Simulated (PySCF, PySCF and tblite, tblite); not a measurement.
# C₆H₇NO: conformers and averaged spectra

Which conformers does C₆H₇NO (`ONc1ccccc1`) populate, and what do their averaged NMR parameters look like?

Programs: PySCF 2.14.0 with density-fitted response routines of our own, and tblite 0.8.0. All values are computed, except where a source is named. Atoms count from 0 throughout.

## 1. The starting structure

15 atoms, charge 0, multiplicity 1; geometry from: MMFF94s geometry.

Bonds of the start (Å): C2–C3 1.41, C2–C7 1.39, C3–C4 1.40, C3–H10 1.08, C4–C5 1.39, C4–H11 1.09, C5–C6 1.39, C5–H12 1.09, C6–C7 1.40, C6–H13 1.09, C7–H14 1.08, N1–C2 1.39, N1–H9 1.02, O0–H8 0.97, O0–N1 1.40.

## 2. GFN2-xTB relaxation, conformer 1

What the job is given:

```
{"job": {"xc": "GFN2-xTB", "basis": "xTB", "kind": "relax"}, "charge": 0, "multiplicity": 1}
O      2.986400    -0.574300    -0.329800
N      2.058600     0.434000    -0.050400
C      0.696700     0.191100     0.064200
C     -0.183200     1.272200     0.296200
C     -1.566100     1.065300     0.370700
C     -2.100600    -0.206100     0.164100
C     -1.243800    -1.273900    -0.095000
C      0.143500    -1.069900    -0.145800
H      2.831200    -0.745100    -1.276800
H      2.435100     1.293900     0.341100
H      0.208100     2.265400     0.448500
H     -2.229100     1.904300     0.560900
H     -3.175200    -0.360300     0.222900
H     -1.648500    -2.273000    -0.248700
H      0.782400    -1.915600    -0.343800
```

The run is started by

```console
> OMP_NUM_THREADS=1 python ens_run.py task.json out
```

The driver reads the study from task.json and runs its stages one after another.

The log of the run:

```text
step      E/eV     max force
  0    -634.79260    1.118
  1    -634.83030    0.628
  2    -634.85518    0.509
  3    -634.87408    0.333
  4    -634.87731    0.341
  5    -634.89401    0.407
  6    -634.90975    0.763
  7    -634.92072    0.377
  8    -634.92807    0.204
  9    -634.93344    0.213
 10    -634.93618    0.186
 11    -634.94028    0.163
 12    -634.94191    0.124
 13    -634.94364    0.108
 14    -634.94504    0.113
 15    -634.94621    0.099
 16    -634.94698    0.070
 17    -634.94766    0.072
 18    -634.94828    0.087
 19    -634.94889    0.087
 20    -634.94948    0.078
 21    -634.95008    0.067
 22    -634.95068    0.078
 23    -634.95125    0.076
 24    -634.95180    0.073
 25    -634.95241    0.083
 26    -634.95313    0.098
 27    -634.95394    0.084
 28    -634.95472    0.091
 29    -634.95540    0.072
 30    -634.95602    0.075
 31    -634.95667    0.090
 32    -634.95736    0.091
 33    -634.95797    0.097
 34    -634.95842    0.043
 35    -634.95871    0.038
 36    -634.95871    0.038
 37    -634.95882    0.032
 38    -634.95898    0.030
 39    -634.95910    0.032
 40    -634.95919    0.031
 41    -634.95933    0.035
 42    -634.95948    0.040
 43    -634.95962    0.036
 44    -634.95974    0.024
 45    -634.95987    0.027
 46    -634.96002    0.032
 47    -634.96017    0.037
 48    -634.96029    0.034
 49    -634.96037    0.022
 50    -634.96044    0.024
 51    -634.96053    0.025
 52    -634.96060    0.026
 53    -634.96067    0.021
 54    -634.96072    0.018
 55    -634.96077    0.018
 56    -634.96081    0.014
 57    -634.96084    0.013
 58    -634.96087    0.017
 59    -634.96090    0.020
 60    -634.96093    0.015
 61    -634.96096    0.013
 62    -634.96098    0.011
 63    -634.96100    0.013
 64    -634.96103    0.013
 65    -634.96105    0.014
 66    -634.96107    0.010
 67    -634.96109    0.011
 68    -634.96111    0.013
 69    -634.96114    0.015
 70    -634.96117    0.014
 71    -634.96120    0.010
 72    -634.96122    0.012
 73    -634.96124    0.015
 74    -634.96127    0.014
 75    -634.96128    0.011
 76    -634.96130    0.012
 77    -634.96132    0.013
 78    -634.96134    0.012
 79    -634.96135    0.009
 80    -634.96135    0.007
 81    -634.96136    0.008
 82    -634.96137    0.007
 83    -634.96137    0.004
```

Gain 0.169 eV; displacement 0.15 Å root mean square.

## 3. DFT optimisation, start 1: PBE0-D3(BJ)/def2-SVP

What the job is given:

```
{"job": {"kind": "geom", "xc": "PBE0", "basis": "def2-SVP", "d3": "d3bj", "grid": 1, "maxiter": 40}, "charge": 0, "multiplicity": 1}
O      2.894596    -0.590596    -0.151095
N      1.994372     0.495307    -0.279664
C      0.648328     0.223287    -0.045219
C     -0.202390     1.276156     0.290311
C     -1.559882     1.058201     0.411938
C     -2.088822    -0.206971     0.211658
C     -1.244957    -1.254941    -0.111898
C      0.114868    -1.046744    -0.245012
H      3.107739    -0.871965    -1.052432
H      2.357542     1.273368     0.260656
H      0.209502     2.262339     0.451096
H     -2.209514     1.880853     0.672760
H     -3.150481    -0.374161     0.312211
H     -1.646193    -2.246531    -0.262296
H      0.770878    -1.869611    -0.484926
```

The log of the run:

```text
step      E/eV     max force
  0     -9853.22231   1.0186
  1     -9853.26470   1.2619
  2     -9853.27697   0.3668
  3     -9853.28900   0.1118
  4     -9853.29110   0.1688
  5     -9853.29185   0.2161
  6     -9853.29239   0.0657
  7     -9853.29250   0.0179
```

Run time: 69 s. Hardware: 1 thread of Arm Neoverse V1, shared host; peak memory 0.56 GiB.

Gain 0.070 eV; displacement 0.06 Å root mean square.

## 4. Shieldings, conformer 1: WP04/pcSseg-1 in chloroform

What the job is given:

```
{"job": {"xc": "WP04", "basis": "pcSseg-1", "solvent": "chloroform", "kind": "nmr", "pop": true}, "charge": 0, "multiplicity": 1}
O      2.836383    -0.631461    -0.171657
N      2.009404     0.478000    -0.284341
C      0.652759     0.218050    -0.071189
C     -0.198330     1.281870     0.266003
C     -1.564201     1.066179     0.408425
C     -2.106873    -0.206512     0.224364
C     -1.257464    -1.262134    -0.102019
C      0.112649    -1.060904    -0.250493
H      3.200980    -0.743883    -1.057925
H      2.369063     1.207007     0.328022
H      0.217706     2.283236     0.410156
H     -2.213025     1.905540     0.671468
H     -3.179970    -0.372734     0.339197
H     -1.664839    -2.266991    -0.241263
H      0.781344    -1.887271    -0.490661
```

The log of the run:

```text
coarse grid: 13008 points
cycle   1  E = -370.8825625554  dE =  1.222e+00  |g| = 8.971e-01  |ddm| = 3.906e+00
cycle   2  E = -370.7408980859  dE =  1.417e-01  |g| = 1.244e+00  |ddm| = 1.820e+00
cycle   3  E = -371.0368712344  dE = -2.960e-01  |g| = 2.144e-01  |ddm| = 1.192e+00
cycle   4  E = -371.0460430996  dE = -9.172e-03  |g| = 5.548e-02  |ddm| = 2.008e-01
cycle   5  E = -371.0466817602  dE = -6.387e-04  |g| = 2.214e-02  |ddm| = 6.928e-02
cycle   6  E = -371.0468015846  dE = -1.198e-04  |g| = 7.264e-03  |ddm| = 2.569e-02
cycle   7  E = -371.0468145466  dE = -1.296e-05  |g| = 1.446e-03  |ddm| = 6.307e-03
cycle   8  E = -371.0468149964  dE = -4.498e-07  |g| = 4.033e-04  |ddm| = 1.379e-03
final grid: 127056 points
cycle   9  E = -371.1289911264  dE = -5.538e-05  |g| = 7.473e-03  |ddm| = 5.560e-02
cycle  10  E = -371.1289866228  dE =  4.504e-06  |g| = 8.778e-03  |ddm| = 1.619e-02
cycle  11  E = -371.1290054948  dE = -1.887e-05  |g| = 1.341e-03  |ddm| = 8.510e-03
cycle  12  E = -371.1290057960  dE = -3.012e-07  |g| = 2.635e-04  |ddm| = 1.025e-03
cycle  13  E = -371.1290058064  dE = -1.040e-08  |g| = 1.137e-04  |ddm| = 2.582e-04
cycle  14  E = -371.1290058093  dE = -2.907e-09  |g| = 3.794e-05  |ddm| = 1.308e-04
cycle  15  E = -371.1290058097  dE = -3.655e-10  |g| = 9.376e-06  |ddm| = 3.989e-05
converged SCF energy = -371.1290058097

GIAO shielding tensors (ppm)
atom      isotropic    diamagn.    paramagn.     s11        s22        s33       span
  0 O      217.024     389.602    -172.578    153.851    181.702    315.519    161.668
  1 N       83.426     317.689    -234.263     27.604     75.403    147.271    119.667
  2 C       16.096     253.610    -237.514    -68.726     -7.963    124.977    193.702
  3 C       56.826     253.843    -197.016    -32.958     46.101    157.336    190.294
  4 C       38.557     253.813    -215.256    -72.153     25.444    162.380    234.533
  5 C       47.666     254.040    -206.373    -57.387     37.639    162.748    220.135
  6 C       37.866     254.048    -216.182    -73.419     24.315    162.703    236.121
  7 C       55.996     252.479    -196.483    -37.529     37.327    168.189    205.718
  8 H       27.160      30.529      -3.369     19.903     23.346     38.232     18.329
  9 H       25.130      31.616      -6.486     17.286     27.155     30.950     13.664
 10 H       25.095      31.871      -6.776     21.157     25.070     29.058      7.900
 11 H       24.467      29.754      -5.287     21.296     24.934     27.172      5.876
 12 H       24.797      29.686      -4.889     21.706     25.584     27.101      5.396
 13 H       24.388      30.030      -5.643     21.264     24.650     27.249      5.985
 14 H       24.500      31.398      -6.898     20.286     23.474     29.741      9.455
```

Run time: 20 s. Hardware: 1 thread of Arm Neoverse V1, shared host; peak memory 0.99 GiB.

Key values: HOMO -7.30 eV, LUMO -2.26 eV; dipole 1.37 D.

## 5. Single-point energy, conformer 1: B3LYP/def2-TZVP in chloroform

Changed since step 4:

```diff
@@ -1,2 +1,2 @@
-{"job": {"xc": "WP04", "basis": "pcSseg-1", "solvent": "chloroform", "kind": "nmr", "pop": true}, "charge": 0, "multiplicity": 1}
+{"job": {"xc": "B3LYP", "basis": "def2-TZVP", "solvent": "chloroform", "kind": "sp"}, "charge": 0, "multiplicity": 1}
 O      2.836383    -0.631461    -0.171657
```

The log of the run:

```text
coarse grid: 13008 points
cycle   1  E = -362.8345354074  dE =  1.300e+00  |g| = 6.790e-01  |ddm| = 3.351e+00
cycle   2  E = -362.7385275075  dE =  9.601e-02  |g| = 9.900e-01  |ddm| = 6.710e+00
cycle   3  E = -362.9261223658  dE = -1.876e-01  |g| = 1.389e-01  |ddm| = 5.140e+00
cycle   4  E = -362.9295802969  dE = -3.458e-03  |g| = 5.129e-02  |ddm| = 1.686e-01
cycle   5  E = -362.9301857294  dE = -6.054e-04  |g| = 1.290e-02  |ddm| = 1.051e-01
cycle   6  E = -362.9302177510  dE = -3.202e-05  |g| = 6.492e-03  |ddm| = 3.681e-02
cycle   7  E = -362.9302285049  dE = -1.075e-05  |g| = 4.298e-04  |ddm| = 8.472e-03
cycle   8  E = -362.9302285362  dE = -3.126e-08  |g| = 1.970e-04  |ddm| = 1.003e-03
final grid: 127056 points
cycle   9  E = -362.9193322555  dE = -6.434e-05  |g| = 5.775e-03  |ddm| = 1.233e-01
cycle  10  E = -362.9193308402  dE =  1.415e-06  |g| = 6.097e-03  |ddm| = 3.242e-02
cycle  11  E = -362.9193401383  dE = -9.298e-06  |g| = 4.349e-04  |ddm| = 1.356e-02
cycle  12  E = -362.9193401733  dE = -3.492e-08  |g| = 1.817e-04  |ddm| = 5.854e-04
cycle  13  E = -362.9193401787  dE = -5.485e-09  |g| = 8.041e-05  |ddm| = 4.896e-04
cycle  14  E = -362.9193401800  dE = -1.271e-09  |g| = 1.218e-05  |ddm| = 1.129e-04
cycle  15  E = -362.9193401800  dE = -2.308e-11  |g| = 5.523e-06  |ddm| = 2.186e-05
converged SCF energy = -362.9193401800
```

Wall time 22 s (1 thread of Arm Neoverse V1, shared host); peak memory 1.1 GiB.

Key values: HOMO -5.86 eV, LUMO -0.39 eV; dipole 1.55 D.

## 6. Couplings, conformer 1: B3LYP/pcSseg-1+pcJ-1

Changed since step 5:

```diff
@@ -1,2 +1,2 @@
-{"job": {"xc": "B3LYP", "basis": "def2-TZVP", "solvent": "chloroform", "kind": "sp"}, "charge": 0, "multiplicity": 1}
+{"job": {"xc": "B3LYP", "basis": {"default": "pcSseg-1", "H": "pcJ-1"}, "nuclei": ["H", "F", "P", "Si", "B"], "kind": "j"}, "charge": 0, "multiplicity": 1}
 O      2.836383    -0.631461    -0.171657
```

The log of the run:

```text
coarse grid: 13008 points
cycle   1  E = -362.5816439504  dE =  1.313e+00  |g| = 6.667e-01  |ddm| = 3.662e+00
cycle   2  E = -362.4896764361  dE =  9.197e-02  |g| = 9.660e-01  |ddm| = 1.452e+00
cycle   3  E = -362.6706955281  dE = -1.810e-01  |g| = 1.505e-01  |ddm| = 9.558e-01
cycle   4  E = -362.6751746258  dE = -4.479e-03  |g| = 5.342e-02  |ddm| = 1.708e-01
cycle   5  E = -362.6758382310  dE = -6.636e-04  |g| = 1.862e-02  |ddm| = 6.744e-02
cycle   6  E = -362.6759224262  dE = -8.420e-05  |g| = 5.876e-03  |ddm| = 2.133e-02
cycle   7  E = -362.6759308912  dE = -8.465e-06  |g| = 5.399e-04  |ddm| = 5.004e-03
final grid: 127056 points
cycle   8  E = -362.7471790267  dE = -3.700e-05  |g| = 5.570e-03  |ddm| = 2.980e-02
cycle   9  E = -362.7471767560  dE =  2.271e-06  |g| = 6.404e-03  |ddm| = 1.104e-02
cycle  10  E = -362.7471867059  dE = -9.950e-06  |g| = 7.279e-04  |ddm| = 5.931e-03
cycle  11  E = -362.7471868003  dE = -9.444e-08  |g| = 2.919e-04  |ddm| = 7.742e-04
cycle  12  E = -362.7471868178  dE = -1.754e-08  |g| = 6.366e-05  |ddm| = 2.695e-04
cycle  13  E = -362.7471868186  dE = -7.931e-10  |g| = 3.345e-05  |ddm| = 8.435e-05
cycle  14  E = -362.7471868189  dE = -3.042e-10  |g| = 4.294e-06  |ddm| = 3.246e-05
converged SCF energy = -362.7471868189

Indirect spin-spin couplings (Hz)
  i      j    bonds     total        FC       PSO       DSO        SD
  8 H    9 H    3      3.009     3.611     3.221    -3.823         -
  8 H   11 H    6     -0.202     0.004     0.970    -1.176         -
  8 H   12 H    7     -0.230    -0.034     0.857    -1.053         -
  8 H   13 H    6     -0.164    -0.020     0.672    -0.816         -
  9 H   10 H    4     -0.364    -0.710    -1.547     1.892         -
  9 H   12 H    6     -0.819    -0.607     1.007    -1.219         -
  9 H   13 H    5      0.581     0.835     1.255    -1.508         -
  9 H   14 H    4     -1.378    -1.014     1.793    -2.157         -
 10 H   11 H    3      9.059     9.285     0.054    -0.281         -
 10 H   12 H    4      0.573     0.891     1.462    -1.780         -
 10 H   13 H    5      0.257     0.583     1.481    -1.808         -
 10 H   14 H    4      2.096     2.426     1.574    -1.904         -
 11 H   12 H    3      8.126     8.358     0.208    -0.441         -
 11 H   13 H    4      0.988     1.311     1.512    -1.835         -
 11 H   14 H    5      0.247     0.566     1.464    -1.783         -
 12 H   13 H    3      8.200     8.439     0.194    -0.432         -
 12 H   14 H    4      0.715     1.022     1.436    -1.742         -
 13 H   14 H    3      9.186     9.374     0.045    -0.234         -
```

Wall time 25 s (1 thread of Arm Neoverse V1, shared host); peak memory 0.93 GiB.

This run: HOMO -5.84 eV, LUMO -0.29 eV; dipole 1.27 D.

## 7. Averages: properties at WP04/pcSseg-1 in chloroform

What the job is given:

```
{"job": {"study": "conf", "smiles": "ONc1ccccc1", "search": {"seed": 5497, "n_embed": 90, "ff_keep": 18, "window": 3.0, "nmax": 8, "temps": [250, 273.15, 298.15, 323.15, 373.15], "t_ref": 298.15, "order": 0.0005, "geom": true}, "level": {"nmr": {"xc": "WP04", "basis": "pcSseg-1", "solvent": "chloroform"}, "sp": {"xc": "B3LYP", "basis": "def2-TZVP", "solvent": "chloroform"}, "j": {"xc": "B3LYP", "basis": {"default": "pcSseg-1", "H": "pcJ-1"}, "nuclei": ["H", "F", "P", "Si", "B"], "top": 4}}, "kind": "conf"}, "charge": 0, "multiplicity": 1}
O      2.836383    -0.631461    -0.171657
N      2.009404     0.478000    -0.284341
C      0.652759     0.218050    -0.071189
C     -0.198330     1.281870     0.266003
C     -1.564201     1.066179     0.408425
C     -2.106873    -0.206512     0.224364
C     -1.257464    -1.262134    -0.102019
C      0.112649    -1.060904    -0.250493
H      3.200980    -0.743883    -1.057925
H      2.369063     1.207007     0.328022
H      0.217706     2.283236     0.410156
H     -2.213025     1.905540     0.671468
H     -3.179970    -0.372734     0.339197
H     -1.664839    -2.266991    -0.241263
H      0.781344    -1.887271    -0.490661
```

The log of the run:

```text
conformer  sym    E(xTB)   E(DFT)   G(298.15 K)  weight  dipole/D
    1     C1      0.000    0.000    0.000   1.0000    1.547

mean shielding (ppm) by class
class atoms           250 K   273.15 K   298.15 K   323.15 K   373.15 K
  0 O  0            217.024    217.024    217.024    217.024    217.024
  1 N  1             83.426     83.426     83.426     83.426     83.426
  2 C  2             16.096     16.096     16.096     16.096     16.096
  3 C  3,7           56.411     56.411     56.411     56.411     56.411
  4 C  4,6           38.211     38.211     38.211     38.211     38.211
  5 C  5             47.666     47.666     47.666     47.666     47.666
  6 H  8              27.16      27.16      27.16      27.16      27.16
  7 H  9              25.13      25.13      25.13      25.13      25.13
  8 H  10,14         24.798     24.798     24.798     24.798     24.798
  9 H  11,13         24.428     24.428     24.428     24.428     24.428
 10 H  12            24.797     24.797     24.797     24.797     24.797
```

It took 69 s on 1 thread of Arm Neoverse V1, shared host. This counts the runs that the step sums up.

The search (ETKDG and KDG, MMFF94s, GFN2-xTB) embedded 90 structures, kept 1 distinct ones after the force field and 1 after xTB; 1 was carried on (window 3.0 kcal/mol at the search's own energies). Energies: B3LYP/def2-TZVP in chloroform with D3(BJ).

The conformers at 298 K:

| no. | group | mirror pair | ΔE xTB | ΔE DFT | ΔG | weight (%) | μ (D) | H8–O0–N1–C2 (°) | O0–N1–C2–C3 (°) | A, B, C (GHz) |
| --- | --- | --- | --- | --- | --- | --- | --- | --- | --- | --- |
| 1 | C1 | yes | 0.00 | 0.00 | 0.00 | 100.0 | 1.55 | 116 | 160 | 5.05, 1.53, 1.19 |

Energies in kcal/mol. ΔG holds xTB vibrations and rotation, symmetry numbers and mirror pairs.

Shifts against references run at the same level (¹H TMS 31.55, ¹⁷O H2O 324.9, ¹⁵N NH3 249.6, ¹³C TMS 173.1 ppm of shielding), by class of atoms, at 298 K:

| atoms | environment | average |
| --- | --- | --- |
| C2 | aromatic carbon bearing nitrogen | 157.0 |
| C4, C6 | aromatic CH | 134.9 |
| C5 | aromatic CH | 125.5 |
| C3, C7 | aromatic CH | 116.7 |
| H11, H13 | hydrogen on an aromatic CH | 7.12 |
| H12 | hydrogen on an aromatic CH | 6.75 |
| H10, H14 | hydrogen on an aromatic CH | 6.75 |
| H9 | hydrogen on an aniline-type nitrogen | 6.42 |
| H8 | hydrogen on a N–OH oxygen | 4.39 |
| O0 | N–OH oxygen | 107.9 |
| N1 | aniline-type nitrogen | 166.2 |

Couplings (Hz, B3LYP/pcSseg-1+pcJ-1; one pair named for each class, the eight largest averages at most for each number of bonds), from conformers that hold 100 % of the weight:

| pair | bonds | average |
| --- | --- | --- |
| H10–H11 | 3 | 9.1 |
| H11–H12 | 3 | 8.2 |
| H8–H9 | 3 | 3.0 |
| H10–H14 | 4 | 2.1 |
| H11–H13 | 4 | 1.0 |
| H9–H10 | 4 | -0.9 |
| H10–H12 | 4 | 0.6 |

Effective distances for nuclear Overhauser effects, ⟨r⁻⁶⟩^(−1/6) as a mean over all pairs of two classes, so longer than the nearest pair where a class holds remote atoms (Å): H11···H12 2.50; H8···H9 2.53; H9···H10 2.66; H10···H11 2.78; H8···H10 3.05.

## 8. Results

| quantity | value |
| --- | --- |
| conformers | 1; the first in weight is no. 1 (C1), 100 % at 298 K |
| root-mean-square dipole | 1.55 D |
| averaged ¹³C shifts (WP04/pcSseg-1 in chloroform) | 157.0, 134.9, 125.5, 116.7 ppm |
| averaged ¹H shifts (WP04/pcSseg-1 in chloroform) | 7.12, 6.75, 6.75, 6.42, 4.39 ppm |

The search found one conformer in the window, so the averages are its own values. Protons on O, N, S or Se exchange and bind to solvent, so their values hold for the lone molecule only.
